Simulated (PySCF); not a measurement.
# C₁₀H₈: magnetic properties

What do calculations give for the magnetic properties of C₁₀H₈ (`C#Cc1cccc2c1CC2`)?

Computed with PySCF 2.14.0 and routines of our own; the level stands in each step. Atoms count from 0.

## 1. The starting structure

18 atoms, charge 0, multiplicity 1; geometry from: GFN2-xTB.

## 2. Magnetic properties: GIAO B3LYP/pcSseg-1

The job: settings as JSON, then the geometry in Å.

```
{"job": {"kind": "mag", "xc": "B3LYP", "basis": "pcSseg-1", "isotopologues": 0}, "charge": 0, "multiplicity": 1}
C      3.585464    -0.208478     0.342104
C      2.434407     0.107349     0.212025
C      1.075943     0.467746     0.057474
C      0.685351     1.809292    -0.100438
C     -0.640238     2.172738    -0.254227
C     -1.675170     1.234166    -0.261778
C     -1.288123    -0.074144    -0.108108
C      0.043488    -0.450573     0.046838
C     -0.291203    -1.914823     0.145441
C     -1.780113    -1.496913    -0.027179
H      4.591584    -0.482742     0.455693
H      1.450105     2.573265    -0.101501
H     -0.880177     3.219728    -0.373890
H     -2.703661     1.540475    -0.382444
H     -0.051267    -2.377314     1.101789
H      0.109596    -2.531181    -0.658103
H     -2.418252    -1.714392     0.827915
H     -2.256493    -1.867881    -0.933265
```

Method: GIAO B3LYP/pcSseg-1 magnetisability, rotational g tensor and spin-rotation constants, non-relativistic, gas phase.

On the command line:

```bash
OMP_NUM_THREADS=1 python excited_run.py task.json out
```

The driver reads the jobs from task.json and runs them one after another.

What it wrote:

```text
coarse grid: 15824 points
cycle   1  E = -385.5921945203  dE =  1.828e+00  |g| = 4.704e-01  |ddm| = 4.675e+00
cycle   2  E = -385.5955317702  dE = -3.337e-03  |g| = 4.661e-01  |ddm| = 1.280e+00
cycle   3  E = -385.6519242027  dE = -5.639e-02  |g| = 7.749e-02  |ddm| = 6.098e-01
cycle   4  E = -385.6529606989  dE = -1.036e-03  |g| = 4.331e-02  |ddm| = 1.287e-01
cycle   5  E = -385.6534431664  dE = -4.825e-04  |g| = 1.452e-02  |ddm| = 5.895e-02
cycle   6  E = -385.6534902071  dE = -4.704e-05  |g| = 5.626e-03  |ddm| = 1.650e-02
cycle   7  E = -385.6534973557  dE = -7.149e-06  |g| = 2.103e-03  |ddm| = 5.163e-03
final grid: 155056 points
cycle   8  E = -385.7377435014  dE = -4.421e-05  |g| = 7.344e-03  |ddm| = 6.498e-02
cycle   9  E = -385.7377263895  dE =  1.711e-05  |g| = 1.124e-02  |ddm| = 1.719e-02
cycle  10  E = -385.7377547987  dE = -2.841e-05  |g| = 3.014e-03  |ddm| = 1.052e-02
cycle  11  E = -385.7377571653  dE = -2.367e-06  |g| = 4.254e-04  |ddm| = 3.046e-03
cycle  12  E = -385.7377572060  dE = -4.065e-08  |g| = 1.612e-04  |ddm| = 5.435e-04
cycle  13  E = -385.7377572120  dE = -6.051e-09  |g| = 5.576e-05  |ddm| = 2.113e-04
cycle  14  E = -385.7377572128  dE = -8.050e-10  |g| = 1.738e-05  |ddm| = 8.091e-05
converged SCF energy = -385.7377572128

Magnetisability tensor (1e-30 J/T^2)
    -1175.54       13.58       75.82
       13.58    -1155.86      -78.08
       75.82      -78.08    -2011.17
isotropic -1447.52   principal values   -2025.17  -1170.64  -1146.76
isotropic susceptibility -87.172 1e-6 cm^3/mol

Inertial axes            a          b          c
rot. const./GHz      2.1886     1.3042     0.8257
chi total           -70.322    -69.235   -121.959
chi diamagnetic    -679.973  -1021.849  -1565.839
chi paramagnetic    609.652    952.613   1443.881
quadrupole/D A        5.877      2.921     -8.798
g nuclear            0.5939     0.5644     0.5710
g electronic        -0.6268    -0.5837    -0.5601
g total             -0.0329    -0.0192     0.0109

Spin-rotation constants (kHz, H = +C I.J)
atom  isotope        aa         bb         cc
 10     1H        0.046     -0.131     -0.095
 11     1H        0.045     -0.007     -0.085
 12     1H       -0.217      0.141     -0.083
 13     1H        0.187     -0.101     -0.086
 14     1H       -0.224     -0.067     -0.007
 15     1H       -0.224     -0.068     -0.007
 16     1H       -0.131     -0.126     -0.007
 17     1H       -0.132     -0.127     -0.007
  0    13C*       0.302      0.379      0.271
  1    13C*       0.067      0.439      0.319
  2    13C*       0.980      0.469      0.097
  3    13C*       0.990      0.546      0.105
  4    13C*       0.787      0.649      0.093
  5    13C*       1.009      0.485      0.096
  6    13C*       0.999      0.618      0.113
  7    13C*       0.897      0.699      0.116
  8    13C*       0.348      0.239      0.135
  9    13C*       0.400      0.203      0.135
* in the singly substituted isotopologue
```

Wall time 41 s (1 thread of Arm Neoverse V2, shared host); peak memory 1 GiB.

Key values:

```tsv
quantity	value
magnetisability	-1448·10⁻³⁰ J/T²
molar susceptibility	-87.2·10⁻⁶ cm³/mol
rotational g (a, b, c)	-0.0329, -0.0192, 0.0109
```

## 3. Magnetic properties: GIAO PBE/pcSseg-1 in methanol

Settings changed since step 2:

```diff
@@ -1,2 +1,2 @@
-{"job": {"kind": "mag", "xc": "B3LYP", "basis": "pcSseg-1", "isotopologues": 0}, "charge": 0, "multiplicity": 1}
+{"job": {"kind": "mag", "xc": "PBE", "basis": "pcSseg-1", "scf": {"guess": "sap"}, "solvent": "methanol"}, "charge": 0, "multiplicity": 1}
 C      3.585464    -0.208478     0.342104
```

Method: GIAO PBE/pcSseg-1 magnetisability, non-relativistic, IEF-PCM methanol.

What it wrote:

```text
final grid: 155056 points
cycle   1  E = -354.2070865467  dE =  2.681e+01  |g| = 7.886e+00  |ddm| = 1.525e+02
cycle   2  E = -289.4938532838  dE =  6.471e+01  |g| = 1.762e+01  |ddm| = 1.533e+02
cycle   3  E = -355.2992775467  dE = -6.581e+01  |g| = 8.062e+00  |ddm| = 1.689e+01
cycle   4  E = -380.2568477634  dE = -2.496e+01  |g| = 4.238e+00  |ddm| = 9.591e+00
cycle   5  E = -381.6306134916  dE = -1.374e+00  |g| = 3.078e+00  |ddm| = 6.714e+00
cycle   6  E = -384.8444805777  dE = -3.214e+00  |g| = 1.160e+00  |ddm| = 4.058e+00
cycle   7  E = -385.0598147297  dE = -2.153e-01  |g| = 8.266e-01  |ddm| = 1.967e+00
cycle   8  E = -385.2233709908  dE = -1.636e-01  |g| = 2.274e-01  |ddm| = 9.693e-01
cycle   9  E = -385.2323647937  dE = -8.994e-03  |g| = 1.449e-01  |ddm| = 3.147e-01
cycle  10  E = -385.2375686669  dE = -5.204e-03  |g| = 1.629e-02  |ddm| = 1.372e-01
cycle  11  E = -385.2375824997  dE = -1.383e-05  |g| = 1.346e-02  |ddm| = 2.436e-02
cycle  12  E = -385.2376275509  dE = -4.505e-05  |g| = 3.404e-03  |ddm| = 1.346e-02
cycle  13  E = -385.2376304106  dE = -2.860e-06  |g| = 7.765e-04  |ddm| = 3.368e-03
cycle  14  E = -385.2376305422  dE = -1.317e-07  |g| = 2.719e-04  |ddm| = 8.503e-04
cycle  15  E = -385.2376305604  dE = -1.819e-08  |g| = 7.258e-05  |ddm| = 3.213e-04
cycle  16  E = -385.2376305617  dE = -1.272e-09  |g| = 2.074e-05  |ddm| = 7.813e-05
cycle  17  E = -385.2376305618  dE = -5.389e-11  |g| = 1.519e-05  |ddm| = 3.240e-05
converged SCF energy = -385.2376305618

Magnetisability tensor (1e-30 J/T^2)
    -1155.20       14.20       74.93
       14.20    -1133.40      -77.36
       74.93      -77.36    -1981.74
isotropic -1423.45   principal values   -1995.59  -1150.59  -1124.16
isotropic susceptibility -85.722 1e-6 cm^3/mol

Inertial axes            a          b          c
rot. const./GHz      2.1886     1.3042     0.8257
chi total           -69.096    -67.893   -120.177
chi diamagnetic    -678.214  -1019.907  -1562.510
chi paramagnetic    609.118    952.014   1442.333
quadrupole/D A        6.869      3.603    -10.472
```

Wall time 38 s (1 thread of Arm Neoverse V2, shared host); peak memory 0.92 GiB.

In short:

```tsv
quantity	value
magnetisability	-1423·10⁻³⁰ J/T²
molar susceptibility	-85.7·10⁻⁶ cm³/mol
```

## 4. Magnetic properties (C₁₀H₈ (triplet)): CAM-B3LYP/3-21G

Settings changed since step 3:

```diff
@@ -1,2 +1,2 @@
-{"job": {"kind": "mag", "xc": "PBE", "basis": "pcSseg-1", "scf": {"guess": "sap"}, "solvent": "methanol"}, "charge": 0, "multiplicity": 1}
+{"job": {"kind": "mag", "xc": "CAM-B3LYP", "basis": "3-21G", "scf": {"guess": "1e", "max_cycle": 97}}, "charge": 0, "multiplicity": 3}
 C      3.585464    -0.208478     0.342104
```

With the program's defaults for keys left out, this is: CAM-B3LYP/3-21G.

What it wrote:

```text
NotImplementedError: this response code serves closed shells only; the SCF ended at -383.27243949 Eh with <S^2> = 2.0372
```

Run time: 39 s. Hardware: 1 thread of Arm Neoverse V2, shared host; peak memory 0.63 GiB.

Why it failed: The input makes an open shell, and this response code serves closed shells alone. Cure: restore the closed-shell charge and spin, or use an unrestricted response code.

## 5. Outcome

```
                                            quantity                               value
       magnetisability (step 2, GIAO B3LYP/pcSseg-1)                    -1448·10⁻³⁰ J/T²
  molar susceptibility (step 2, GIAO B3LYP/pcSseg-1)                  -87.2·10⁻⁶ cm³/mol
rotational g (a, b, c) (step 2, GIAO B3LYP/pcSseg-1)            -0.0329, -0.0192, 0.0109
                                                runs  1 failed, 0 ended on unsound input
```

**Reading.** The values above hold for this geometry and these levels alone. Vibrational averaging and real surroundings are missing from these values.
